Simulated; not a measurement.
**KScS2: one candidate structure**

Aim: relax KScS2 from this start, LaMnSi2 type (Cmcm, No. 63), and see where it ends.

Computed with an electronic-structure code (DFT PBE, scalar-relativistic, plane waves, PAW, unless a step's input says otherwise).

### 1 The system as given

Symmetry: Cmcm, No. 63, orthorhombic system. The conventional cell has a = 4.453 Å, b = 18.785 Å, c = 4.327 Å, α = 90.00°, β = 90.00°, γ = 90.00°. K (site symmetry m2m) is surrounded by 10 S at 3.30 to 3.59 Å and 4 Sc at 3.48 to 3.51 Å. Sc (site symmetry m2m) has 4 S at 2.47 to 2.57 Å as nearest neighbours. S (site symmetry m2m) has 3 S at 2.61 to 2.75 Å and 6 K at 3.30 to 3.59 Å as nearest neighbours. S (site symmetry m2m) is surrounded by 4 Sc at 2.47 to 2.57 Å and 1 S at 2.61 Å and 4 K at 3.44 Å.

Coordinates:

```cif
data_structure
_symmetry_space_group_name_H-M 'Cmcm'
_symmetry_Int_Tables_number 63
_cell_length_a 4.4529
_cell_length_b 18.7847
_cell_length_c 4.3275
_cell_angle_alpha 90.000
_cell_angle_beta 90.000
_cell_angle_gamma 90.000
_cell_volume 361.98
loop_
_atom_site_label
_atom_site_type_symbol
_atom_site_symmetry_multiplicity
_atom_site_Wyckoff_symbol
_atom_site_fract_x
_atom_site_fract_y
_atom_site_fract_z
_atom_site_occupancy
K1 K 4 c 0.00000 0.10520 0.25000 1
Sc1 Sc 4 c 0.50000 0.24780 0.25000 1
S1 S 4 c 0.00000 0.45500 0.25000 1
S2 S 4 c 0.00000 0.31600 0.25000 1
```

### 2 Probe: one point at the start

Input file input.yaml:

```yaml
crystal:
  lattice:
    - [2.2264319965, -9.3923449531, 0.0]
    - [2.2264319965, 9.3923449531, 0.0]
    - [0.0, 0.0, 4.3274910627]
  atoms:
    - { symbol: K, position: [0.8948, 0.1052, 0.75] }
    - { symbol: K, position: [0.1052, 0.8948, 0.25] }
    - { symbol: Sc, position: [0.2522, 0.7478, 0.75] }
    - { symbol: Sc, position: [0.7478, 0.2522, 0.25] }
    - { symbol: S, position: [0.545, 0.455, 0.75] }
    - { symbol: S, position: [0.455, 0.545, 0.25] }
    - { symbol: S, position: [0.684, 0.316, 0.75] }
    - { symbol: S, position: [0.316, 0.684, 0.25] }
basis:
  ecutwfc: 420
kpoints:
  mp_grid: { grid: [4, 4, 4] }
hamiltonian:
  xc: pbe
scf:
  occupations: { method: gaussian, width: 0.1 }
  lower_state_search: "off"
output:
  forces: true
  stress: true
  eigenvalues: true
```

Command:

```sh
$ dft run input.yaml --threads 1 --pin off --max-ram 2560MiB --backend cpu --events-out ev --progress --plain --runs-dir out
```

What it wrote (excerpt; [...] marks lines left out):

```text
[...]
SCF converged after 8 iterations
Free energy (F): -10961.488046 eV
[...]
E sigma→0 (E₀):  -10961.476646 eV
Entropy (-TS):   -0.022799 eV (-2.850 meV/atom)
Fermi energy:    7.617783 eV
[...]
--- Forces (eV/Å), atoms counted from 1 ---
  atom   1  K      0.00000000    -1.47981069     0.00000000
  atom   2  K      0.00000000     1.47981069     0.00000000
  atom   3  Sc     0.00000000     0.48600602     0.00000000
  atom   4  Sc     0.00000000    -0.48600602     0.00000000
  atom   5  S      0.00000000     0.65363941     0.00000000
  atom   6  S      0.00000000    -0.65363941     0.00000000
  atom   7  S      0.00000000    -0.41004592     0.00000000
  atom   8  S      0.00000000     0.41004592     0.00000000
[...]
--- Stress (GPa, compression-positive) ---
        0.783607       0.000000       0.000000
        0.000000       6.015009       0.000000
        0.000000       0.000000       3.414725
  P = ⅓ Tr σ = 3.4044 GPa (34.044 kbar)
--- Band table (eV; the first three rows and the last of 21) ---
[...]
```

It took 9.6 s on 1 thread of Arm Neoverse V1, shared host; peak memory 0.46 GiB.

From the probe: pressure 3.4 GPa, largest force 1.48 eV/Å, gap on this mesh none (metal). With stress or forces this large, a rough relaxation on a coarse mesh goes ahead of the careful one.

### 3 A loose first relaxation

Changes to input.yaml since step 2:

```diff
@@ -27 +27,6 @@
   eigenvalues: true
+relax:
+  adjacent_minimum: "off"
+  f_tol: 0.04
+  max_steps: 70
+  cell: { stress_tol: 0.4 }
```

Command:

```sh
$ dft run input.yaml --threads 1 --pin off --max-ram 2560MiB --backend cpu --events-out ev --progress --plain --runs-dir out
```

What it wrote:

```text
Warning: RAYON_NUM_THREADS=1 ignored (pool sized by the plan → 1); use --threads N
basis.fft_grid_basis auto: the FFT boxes are laid along the combinations [[1, 1, 0], [0, 1, 0], [0, 0, 1]] of the cell's own vectors, 4.453, 9.653 and 4.327 Å long. The dense box has 30×72×30 points. Along the cell's own vectors, as sized, it would have 72×72×30, 2.40 times as many. Of the 8 symmetry operations that the crystal satisfies within crystal.symmetry.tolerance (time reversal apart; of a slab, those that keep its plane) the dense box along the cell's own vectors carries 8, and the one as laid loses 4 of those. basis.fft_grid_basis: typed keeps the cell's own vectors: state it where this run's energies or levels are differenced outside the engine with another run's, or held beside a run that keeps those vectors.
Engine: dft, aarch64-unknown-linux-gnu
Pseudopotentials: kind: paw
Pseudopotential: K, paw, valence charge 9, recommended cutoff 420 eV (normal), K.paw
Pseudopotential: Sc, paw, valence charge 11, recommended cutoff 420 eV (normal), Sc.paw
Pseudopotential: S, paw, valence charge 6, recommended cutoff 420 eV (normal), S.paw
Functional definition: PBE
  parameter kappa = 0.804
  parameter beta = 0.06672455060314922
  exchange = pbe_x(kappa = kappa, mu = beta*pi^2/3)
  correlation = pbe_c(beta = beta)
Crystal: 8 atoms, lattice volume = 180.988 Å³
Basis set: ecut = 420 eV, 3559 PW (Γ), FFT grids on a1+a2, a2, a3, exchange–correlation on 60×144×60 points (8 copies of the dense FFT grid, shifted against one another)
Bands: 40, of which v1, the nominal top of the filled ones, is band 32 counted from 1 (31 counted from 0)
Symmetry: 8 space group operations
Space group: Cmcm (ITA 63), of the structure as read, at distance tolerance 5.7e-5 Å
k-points: 21 of 64
Non-local potential: K, projectors of the file, l = 0: 3, l = 1: 2, l = 2: 2
Non-local potential: Sc, projectors of the file, l = 0: 3, l = 1: 2, l = 2: 3, l = 3: 1
Non-local potential: S, projectors of the file, l = 0: 2, l = 1: 2, l = 2: 2
PAW form: soft (Blöchl's): semilocal exchange-correlation on the pseudo side does not see the compensation charge
PAW one-centre angular grid: K, 110 points (default); XC on 64 Gauss nodes
PAW one-centre angular grid: Sc, 590 points (default); XC on 64 Gauss nodes
PAW one-centre angular grid: S, 110 points (default); XC on 64 Gauss nodes
Initial density: superposition of atomic densities (neutral atoms: chi_scale 0, normalization atom), corrected by the library's trained network
Initial wavefunctions: pseudopotential atomic-orbital guess
Functional: x = pbe(κ = 0.804, μ = 0.2195149727645171), c = pbe(β = 0.06672455060314922)
SCF iter   1: F=—  HF=-10961.521319 eV  |F-HF|=—  |Δ(HF+E_count)|=         —  Δρ=6.53e-3  dr2=4.46e-1  ethr=1.77e-3  ⟨swp⟩=6.0  Hψ=3554  notcnv=0
preconditioner: auto → LDOS  [metal: Δε(μ)=0.024 eV  Ē_g=9.508 eV  σ=0.100 eV  W_gap=0.13  n_scr=44 (ndim 8)  ℏωp=18.3 eV  f_vac=0.014  D(μ)=4.43/eV (n_scr^D=32)  β→1.0]
SCF iter   2: F=—  HF=-10961.509201 eV  |F-HF|=—  |Δ(HF+E_count)|=   1.21e-2  Δρ=5.17e-3  dr2=1.19e-1  ethr=6.96e-4  ⟨swp⟩=2.0  Hψ=1250  notcnv=0  defer=35
SCF iter   3: F=—  HF=-10961.489148 eV  |F-HF|=—  |Δ(HF+E_count)|=   2.01e-2  Δρ=1.23e-3  dr2=8.12e-3  ethr=1.87e-4  ⟨swp⟩=2.0  Hψ=1106  notcnv=0  defer=35
SCF iter   4: F=—  HF=-10961.488225 eV  |F-HF|=—  |Δ(HF+E_count)|=   9.24e-4  Δρ=3.12e-4  dr2=5.67e-4  ethr=1.27e-5  ⟨swp⟩=2.0  Hψ=1059  notcnv=0  defer=35
SCF iter   5: F=—  HF=-10961.488257 eV  |F-HF|=—  |Δ(HF+E_count)|=   3.21e-5  Δρ=8.68e-5  dr2=1.88e-5  ethr=8.86e-7  ⟨swp⟩=2.1  Hψ=1180  notcnv=0  defer=35
SCF iter   6: F=—  HF=-10961.488045 eV  |F-HF|=—  |Δ(HF+E_count)|=   2.12e-4  Δρ=3.07e-5  dr2=2.02e-6  ethr=2.93e-8  ⟨swp⟩=2.0  Hψ=1301  notcnv=0  defer=24
SCF iter   7: F=—  HF=-10961.488046 eV  |F-HF|=—  |Δ(HF+E_count)|=   1.02e-6  Δρ=9.50e-6  dr2=1.93e-7  ethr=3.16e-9  ⟨swp⟩=2.0  Hψ=1265  notcnv=0  defer=24
SCF iter   8: F=-10961.488046 eV  HF=-10961.488046 eV  |F-HF|=1.85e-9  |Δ(HF+E_count)|=   7.76e-8  Δρ=2.68e-6  dr2=2.04e-8  ethr=1.56e-10  ⟨swp⟩=9.1  Hψ=3207  notcnv=0
SCF 1 converged in 8 iterations: F = -10961.488046 eV  dr2 = 2.04e-8
relax step   1: F+E_penalty+E_count = -10961.48804599 eV  Δ(F+E_penalty+E_count) = +0.000e0 eV  max|allowed force component| = 1.480e0 eV/Å  Δτ_max = 0.0000 Å  P = +3.404 GPa  Ω = 180.988 Å³  (8 SCF iters, dr2 threshold 1.00e-7 eV, accepted)
Crystal: 8 atoms, lattice volume = 186.291 Å³
Basis set: ecut = 420 eV, 3667 PW (Γ), FFT grids on a1+a2, a2, a3, exchange–correlation on 60×144×60 points (8 copies of the dense FFT grid, shifted against one another)
Initial density: handed on by an earlier stage of this run
Initial wavefunctions: those handed on with the density
SCF iter   1: F=—  HF=-10962.771081 eV  |F-HF|=—  |Δ(HF+E_count)|=         —  Δρ=3.08e-2  dr2=1.38e1  ethr=3.10e-3  ⟨swp⟩=9.7  Hψ=3386  notcnv=0
preconditioner: auto → LDOS  [metal: Δε(μ)=0.064 eV  Ē_g=9.780 eV  σ=0.100 eV  W_gap=0.35  n_scr=44 (ndim 8)  ℏωp=18.0 eV  f_vac=0.010  D(μ)=6.24/eV (n_scr^D=48)  β→1.0]
SCF iter   2: F=—  HF=-10962.335558 eV  |F-HF|=—  |Δ(HF+E_count)|=   4.36e-1  Δρ=1.31e-2  dr2=5.64e-1  ethr=3.10e-3  ⟨swp⟩=2.2  Hψ=1595  notcnv=0  defer=46
SCF iter   3: F=—  HF=-10962.200721 eV  |F-HF|=—  |Δ(HF+E_count)|=   1.35e-1  Δρ=3.38e-3  dr2=2.04e-2  ethr=8.82e-4  ⟨swp⟩=2.0  Hψ=1388  notcnv=0  defer=46
SCF iter   4: F=—  HF=-10962.195039 eV  |F-HF|=—  |Δ(HF+E_count)|=   5.68e-3  Δρ=6.21e-4  dr2=7.01e-4  ethr=3.19e-5  ⟨swp⟩=2.0  Hψ=1397  notcnv=0  defer=42
SCF iter   5: F=—  HF=-10962.195037 eV  |F-HF|=—  |Δ(HF+E_count)|=   2.08e-6  Δρ=2.84e-4  dr2=2.56e-4  ethr=1.09e-6  ⟨swp⟩=2.0  Hψ=1300  notcnv=0  defer=42
SCF iter   6: F=—  HF=-10962.195036 eV  |F-HF|=—  |Δ(HF+E_count)|=   4.30e-7  Δρ=1.15e-4  dr2=7.82e-5  ethr=4.00e-7  ⟨swp⟩=2.0  Hψ=1057  notcnv=0  defer=42
SCF iter   7: F=—  HF=-10962.195035 eV  |F-HF|=—  |Δ(HF+E_count)|=   8.64e-7  Δρ=4.52e-5  dr2=1.29e-5  ethr=1.22e-7  ⟨swp⟩=1.2  Hψ=805  notcnv=0  defer=42
SCF iter   8: F=-10962.195035 eV  HF=-10962.195035 eV  |F-HF|=1.05e-7  |Δ(HF+E_count)|=   1.26e-7  Δρ=1.15e-5  dr2=2.84e-7  ethr=1.25e-9  ⟨swp⟩=9.1  Hψ=3381  notcnv=0
SCF 2 converged in 8 iterations: F = -10962.195035 eV  dr2 = 2.84e-7
relax step   2: F+E_penalty+E_count = -10962.19503529 eV  Δ(F+E_penalty+E_count) = -7.070e-1 eV  max|allowed force component| = 9.151e-1 eV/Å  Δτ_max = 0.1987 Å  P = +1.926 GPa  Ω = 186.291 Å³  energy of the carried Pulay correction = -3.657e-4 eV  (8 SCF iters, dr2 threshold 8.00e-7 eV, accepted)
Crystal: 8 atoms, lattice volume = 193.164 Å³
Basis set: ecut = 420 eV, 3825 PW (Γ), FFT grids on a1+a2, a2, a3, exchange–correlation on 60×144×60 points (8 copies of the dense FFT grid, shifted against one another)
iter 1 solved again at ethr=8.70e-4 eV; its pass at ethr=3.10e-3 eV (dr2=5.57e-1 eV) is discarded
SCF iter   1: F=—  HF=-10963.454974 eV  |F-HF|=—  |Δ(HF+E_count)|=         —  Δρ=1.30e-2  dr2=5.61e-1  ethr=8.70e-4  ⟨swp⟩=1.0  Hψ=4691  notcnv=0
preconditioner: auto → LDOS  [insulator: Δε(μ)=0.321 eV  Ē_g=9.758 eV  σ=0.100 eV  W_gap=0.65  n_scr=44 (ndim 8)  ℏωp=17.7 eV  f_vac=0.020  D(μ)=2.83/eV (n_scr^D=14)  ε∞_Penn≈4.3  β→1.0]
SCF iter   2: F=—  HF=-10963.393844 eV  |F-HF|=—  |Δ(HF+E_count)|=   6.11e-2  Δρ=8.81e-3  dr2=1.77e-1  ethr=8.70e-4  ⟨swp⟩=2.1  Hψ=1521  notcnv=0  defer=1
SCF iter   3: F=—  HF=-10963.334940 eV  |F-HF|=—  |Δ(HF+E_count)|=   5.89e-2  Δρ=1.65e-3  dr2=8.21e-3  ethr=2.76e-4  ⟨swp⟩=2.0  Hψ=1541  notcnv=0  defer=10
SCF iter   4: F=—  HF=-10963.332931 eV  |F-HF|=—  |Δ(HF+E_count)|=   2.01e-3  Δρ=3.27e-4  dr2=4.88e-4  ethr=1.28e-5  ⟨swp⟩=2.0  Hψ=1243  notcnv=0  defer=10
SCF iter   5: F=—  HF=-10963.332968 eV  |F-HF|=—  |Δ(HF+E_count)|=   3.78e-5  Δρ=1.38e-4  dr2=5.70e-5  ethr=7.62e-7  ⟨swp⟩=2.0  Hψ=1039  notcnv=0  defer=10
SCF iter   6: F=—  HF=-10963.332980 eV  |F-HF|=—  |Δ(HF+E_count)|=   1.15e-5  Δρ=3.96e-5  dr2=4.46e-6  ethr=8.90e-8  ⟨swp⟩=2.0  Hψ=1254  notcnv=0  defer=10
SCF iter   7: F=-10963.332981 eV  HF=-10963.332981 eV  |F-HF|=3.21e-7  |Δ(HF+E_count)|=   1.21e-6  Δρ=1.22e-5  dr2=5.54e-7  ethr=1.25e-9  ⟨swp⟩=8.5  Hψ=3470  notcnv=0
SCF 3 converged in 7 iterations: F = -10963.332981 eV  dr2 = 5.54e-7
relax step   3: F+E_penalty+E_count = -10963.33298084 eV  Δ(F+E_penalty+E_count) = -1.138e0 eV  max|allowed force component| = 2.131e0 eV/Å  Δτ_max = 0.1973 Å  P = +1.422 GPa  Ω = 193.164 Å³  energy of the carried Pulay correction = -8.242e-4 eV  (7 SCF iters, dr2 threshold 8.00e-7 eV, accepted)
[... 11 lines left out ...]
relax step   4: F+E_penalty+E_count = -10964.01122018 eV  Δ(F+E_penalty+E_count) = -6.782e-1 eV  max|allowed force component| = 1.359e-1 eV/Å  Δτ_max = 0.1979 Å  P = +1.479 GPa  Ω = 198.306 Å³  energy of the carried Pulay correction = -1.156e-3 eV  (6 SCF iters, dr2 threshold 8.00e-7 eV, accepted)
[... 12 lines left out ...]
relax step   5: F+E_penalty+E_count = -10964.20808863 eV  Δ(F+E_penalty+E_count) = -1.969e-1 eV  max|allowed force component| = 3.169e-1 eV/Å  Δτ_max = 0.0472 Å  P = +1.217 GPa  Ω = 205.818 Å³  energy of the carried Pulay correction = -1.626e-3 eV  (7 SCF iters, dr2 threshold 8.00e-7 eV, accepted)
[... 12 lines left out ...]
relax step   6: F+E_penalty+E_count = -10964.32630544 eV  Δ(F+E_penalty+E_count) = -1.182e-1 eV  max|allowed force component| = 7.425e-2 eV/Å  Δτ_max = 0.0968 Å  P = +0.767 GPa  Ω = 213.211 Å³  energy of the carried Pulay correction = -2.071e-3 eV  (7 SCF iters, dr2 threshold 8.00e-7 eV, accepted)
[... 12 lines left out ...]
relax step   7: F+E_penalty+E_count = -10964.35961404 eV  Δ(F+E_penalty+E_count) = -3.331e-2 eV  max|allowed force component| = 6.957e-2 eV/Å  Δτ_max = 0.0297 Å  P = +0.154 GPa  Ω = 220.050 Å³  energy of the carried Pulay correction = -2.468e-3 eV  (7 SCF iters, dr2 threshold 8.00e-7 eV, accepted)
[... 11 lines left out ...]
relax step   8: F+E_penalty+E_count = -10964.36443654 eV  Δ(F+E_penalty+E_count) = -4.823e-3 eV  max|allowed force component| = 1.139e-2 eV/Å  Δτ_max = 0.0201 Å  P = +0.031 GPa  Ω = 223.253 Å³  energy of the carried Pulay correction = -2.649e-3 eV  (6 SCF iters, dr2 threshold 4.63e-7 eV, accepted)
Basis set: ecut = 420 eV, 4445 PW (Γ), FFT grids on a1+a2, a2, a3, exchange–correlation on 64×160×60 points (8 copies of the dense FFT grid, shifted against one another)
Initial wavefunctions: pseudopotential atomic-orbital guess (no wavefunctions were taken with the density)
iter 1 solved again at ethr=8.55e-8 eV; its pass at ethr=3.10e-3 eV (dr2=5.47e-5 eV) is discarded
SCF iter   1: F=—  HF=-10964.385696 eV  |F-HF|=—  |Δ(HF+E_count)|=         —  Δρ=3.89e-4  dr2=5.06e-5  ethr=8.55e-8  ⟨swp⟩=3.4  Hψ=5571  notcnv=0
preconditioner: auto → LDOS  [insulator: Δε(μ)=0.441 eV  Ē_g=9.876 eV  σ=0.100 eV  W_gap=0.55  n_scr=48 (ndim 8)  ℏωp=16.5 eV  f_vac=0.076  D(μ)=2.70/eV (n_scr^D=10)  ε∞_Penn≈3.8  β→1.0]
SCF iter   2: F=—  HF=-10964.385629 eV  |F-HF|=—  |Δ(HF+E_count)|=   6.75e-5  Δρ=6.47e-5  dr2=8.41e-6  ethr=7.90e-8  ⟨swp⟩=2.0  Hψ=1529  notcnv=0
SCF iter   3: F=—  HF=-10964.385627 eV  |F-HF|=—  |Δ(HF+E_count)|=   1.40e-6  Δρ=1.82e-5  dr2=5.59e-7  ethr=1.31e-8  ⟨swp⟩=2.0  Hψ=1529  notcnv=0
SCF iter   4: F=—  HF=-10964.385650 eV  |F-HF|=—  |Δ(HF+E_count)|=   2.25e-5  Δρ=2.94e-6  dr2=1.80e-8  ethr=8.73e-10  ⟨swp⟩=2.0  Hψ=1468  notcnv=0
SCF iter   5: F=-10964.385650 eV  HF=-10964.385650 eV  |F-HF|=4.02e-10  |Δ(HF+E_count)|=   3.46e-9  Δρ=8.48e-7  dr2=3.28e-9  ethr=8.00e-12  ⟨swp⟩=5.6  Hψ=3085  notcnv=0
SCF 9 converged in 5 iterations: F = -10964.385650 eV  dr2 = 3.28e-9
relax step   9: F+E_penalty+E_count = -10964.38564993 eV  Δ(F+E_penalty+E_count) = -2.121e-2 eV  max|allowed force component| = 9.911e-3 eV/Å  Δτ_max = 0.0000 Å  P = +0.179 GPa  Ω = 223.253 Å³  stress off target by 3.99e-1 GPa  SCF on the basis re-selected at this cell (its energy is not comparable with the rows above)  (5 SCF iters)
basis re-selected at this cell: Δ(F+E_penalty+E_count) = -2.121e-2 eV, ΔP = +0.148 GPa vs the last step (what re-selecting the basis moved, of the pressure what is left beyond the Pulay correction that the steps carried, after the strain that the cell walked since its last selection, with what the two solves' SCF thresholds leave and, on support functions, any second-order correction that the steps lacked; it is no measure of the basis error at this ecutwfc). The dense FFT grid was sized anew with the basis: this SCF ran on 32×80×30 points, the steps before it on 30×72×30, so part of this shift can come from that change (see relax.cell in the input reference). This SCF's stress stands 3.99e-1 GPa from its target on what of the cell is left free (relax.cell.stress_tol is 4.00e-1 GPa) and its largest allowed force component is 9.91e-3 eV/Å (relax.f_tol is 4.00e-2 eV/Å): within both
SCF converged after 5 iterations
Free energy (F): -10964.385650 eV
Harris-Foulkes:  -10964.385650 eV  (|F-HF|=4.02e-10)
Internal energy: -10964.372177 eV  (E = F + TS)
E sigma→0 (E₀):  -10964.378913 eV
Entropy (-TS):   -0.013473 eV (-1.684 meV/atom)
Fermi energy:    6.189760 eV
--- Per-component energies (eV) ---
  E_band       = -646.795112
  E_kinetic    = 1464.069923
  E_local      = -4610.464838  (includes V_loc(G=0)·N_el)
  E_nonlocal   = 306.503508
  E_hartree    = 1723.278665
  E_xc         = -870.688258
  E_vxc        = -942.115286  (∫ρ·V_xc dr)
  E_paw        = -5876.831404  (= ΣΔE_a)
  E_vpaw       = -311.348045  (= ΣTr[D̂ρ^β])
  E_aug_tail   = 0.000020  (compensation charges beyond the density's cutoff)
  E_ewald      = -3100.239793
  E_smearing   = -0.013473  (= −TS)
  E_closure    = -0.000000  (closes the sum)
  Σ components = -10964.385650   (vs F -10964.385650, Δ=0.00e0)
--- Forces (eV/Å), atoms counted from 1 ---
  atom   1  K      0.00000000     0.00449937     0.00000000
  atom   2  K      0.00000000    -0.00449937     0.00000000
  atom   3  Sc     0.00000000    -0.00776636     0.00000000
  atom   4  Sc     0.00000000     0.00776636     0.00000000
  atom   5  S      0.00000000    -0.00390971     0.00000000
  atom   6  S      0.00000000     0.00390971     0.00000000
  atom   7  S      0.00000000     0.00991056     0.00000000
  atom   8  S      0.00000000    -0.00991056     0.00000000
  max |Σ_I F_I| component: 1.73e-18 eV/Å
--- Stress (GPa, compression-positive) ---
        0.132133       0.000000       0.000000
        0.000000       0.398802       0.000000
        0.000000       0.000000       0.005974
  P = ⅓ Tr σ = 0.1790 GPa (1.790 kbar)
--- Band table (eV; the first three rows and the last of 21) ---
  k-point 0: bands = ["-43.7437", "-43.6750", "-25.0970", "-25.0887", "-22.6176", "-22.5249", "-22.4879", "-22.4861", "-22.2023", "-22.1838", "-9.2309", "-8.5859", "-8.5816", "-8.5772", "-8.5572", "-8.5496", "-8.2635", "-8.0087", "-7.5813", "-4.2429", "-0.3872", "1.1692", "1.2522", "1.5922", "1.6400", "1.8157", "1.8812", "2.2143", "2.4776", "4.1667", "5.1894", "5.5657", "6.1991", "7.4001", "7.6026", "8.1296", "8.1302", "8.4264", "8.5145", "8.6563"]
  k-point 1: bands = ["-43.7334", "-43.6848", "-25.0940", "-25.0881", "-22.6028", "-22.5369", "-22.4574", "-22.4439", "-22.2576", "-22.2290", "-9.0337", "-8.6592", "-8.5878", "-8.5766", "-8.5686", "-8.5564", "-8.0291", "-7.8633", "-7.5584", "-5.4398", "0.4300", "1.0097", "1.3974", "1.6228", "1.7381", "1.7430", "1.7816", "2.5301", "3.4214", "3.8612", "4.7530", "5.5090", "6.6265", "6.8248", "7.6022", "7.6215", "7.7556", "7.7770", "8.5024", "8.6378"]
  k-point 2: bands = ["-43.7089", "-43.7089", "-25.0893", "-25.0893", "-22.5683", "-22.5683", "-22.3709", "-22.3709", "-22.3371", "-22.3371", "-8.7891", "-8.7891", "-8.5927", "-8.5927", "-8.5614", "-8.5614", "-7.6272", "-7.6272", "-7.0845", "-7.0845", "0.9091", "0.9091", "1.7000", "1.7000", "1.7539", "1.7539", "2.1557", "2.1557", "3.4446", "3.4446", "6.3822", "6.3822", "6.4555", "6.4555", "6.9633", "6.9633", "7.4264", "7.4264", "8.6362", "8.6362"]
  k-point 20: bands = ["-43.7089", "-43.7089", "-25.0893", "-25.0893", "-22.5683", "-22.5683", "-22.3709", "-22.3709", "-22.3370", "-22.3370", "-8.7896", "-8.7896", "-8.5921", "-8.5921", "-8.5614", "-8.5614", "-7.6271", "-7.6271", "-7.0847", "-7.0847", "0.9285", "0.9285", "1.6850", "1.6850", "1.7000", "1.7000", "2.2079", "2.2079", "3.4446", "3.4446", "6.4098", "6.4098", "6.4564", "6.4564", "6.9370", "6.9370", "7.4156", "7.4156", "8.4988", "8.4988"]
--- Relaxed structure (8 steps of the walk, 8 accepted, 1 SCFs on fresh bases) ---
  F+E_penalty+E_count = -10964.38564993 eV   max|allowed force component| = 9.911e-3 eV/Å   (the final SCF, on the basis selected at the relaxed cell)
  cell:  # Å, volume = 223.2530 Å³
    - [2.2529948731261893, -11.303221531505166, 0.0]
    - [2.2529948731261893, 11.303221531505166, 0.0]
    - [0.0, 0.0, 4.383337716828537]
  atoms:
    - { symbol: K, position: [0.9229078331388096, 0.07709216686119041, 0.75] }
    - { symbol: K, position: [0.07709216686119041, 0.9229078331388096, 0.25] }
    - { symbol: Sc, position: [0.24836983837827842, 0.7516301616217216, 0.75] }
    - { symbol: Sc, position: [0.7516301616217216, 0.24836983837827842, 0.25] }
    - { symbol: S, position: [0.5190729329551873, 0.48092706704481264, 0.75] }
    - { symbol: S, position: [0.48092706704481264, 0.5190729329551873, 0.25] }
    - { symbol: S, position: [0.6972397020786347, 0.3027602979213652, 0.75] }
    - { symbol: S, position: [0.3027602979213652, 0.6972397020786347, 0.25] }
```

It took 96 s on 1 thread of Arm Neoverse V1, shared host; peak memory 0.52 GiB.

Step by step:

| step | energy from step 1 (eV/cell) | largest force component (eV/Å) | pressure (GPa) | volume (Å³) |
| --- | --- | --- | --- | --- |
| 1 | 0.0000 | 1.4798 | 3.40 | 180.99 |
| 2 | -0.7070 | 0.9151 | 1.93 | 186.29 |
| 3 | -1.8449 | 2.1308 | 1.42 | 193.16 |
| 4 | -2.5232 | 0.1359 | 1.48 | 198.31 |
| 5 | -2.7200 | 0.3169 | 1.22 | 205.82 |
| 6 | -2.8383 | 0.0743 | 0.77 | 213.21 |
| 7 | -2.8716 | 0.0696 | 0.15 | 220.05 |
| 8 | -2.8764 | 0.0114 | 0.03 | 223.25 |
| 9 | -2.8976 | 0.0099 | 0.18 | 223.25 |

Step 1 is the start. Step 9 repeats the geometry before it on a plane-wave basis chosen anew for that cell, so its energy need not be comparable with the rows above.

Lengths and angles in the start's conventional setting:

|  | before | after | change |
| --- | --- | --- | --- |
| a (Å) | 4.453 | 4.506 | +1.2 % |
| b (Å) | 18.785 | 22.606 | +20.3 % |
| c (Å) | 4.327 | 4.383 | +1.3 % |
| volume (Å³/atom) | 22.62 | 27.91 | +23.4 % |
| shortest distance (Å) | 2.473 | 2.355 | -4.8 % |
| space group (0.01 Å) | Cmcm | Cmcm | same |

Forces and stress were held to the start's 8 operations: a distortion of lower symmetry was not tested.

(Continued in part 2 of 4.)
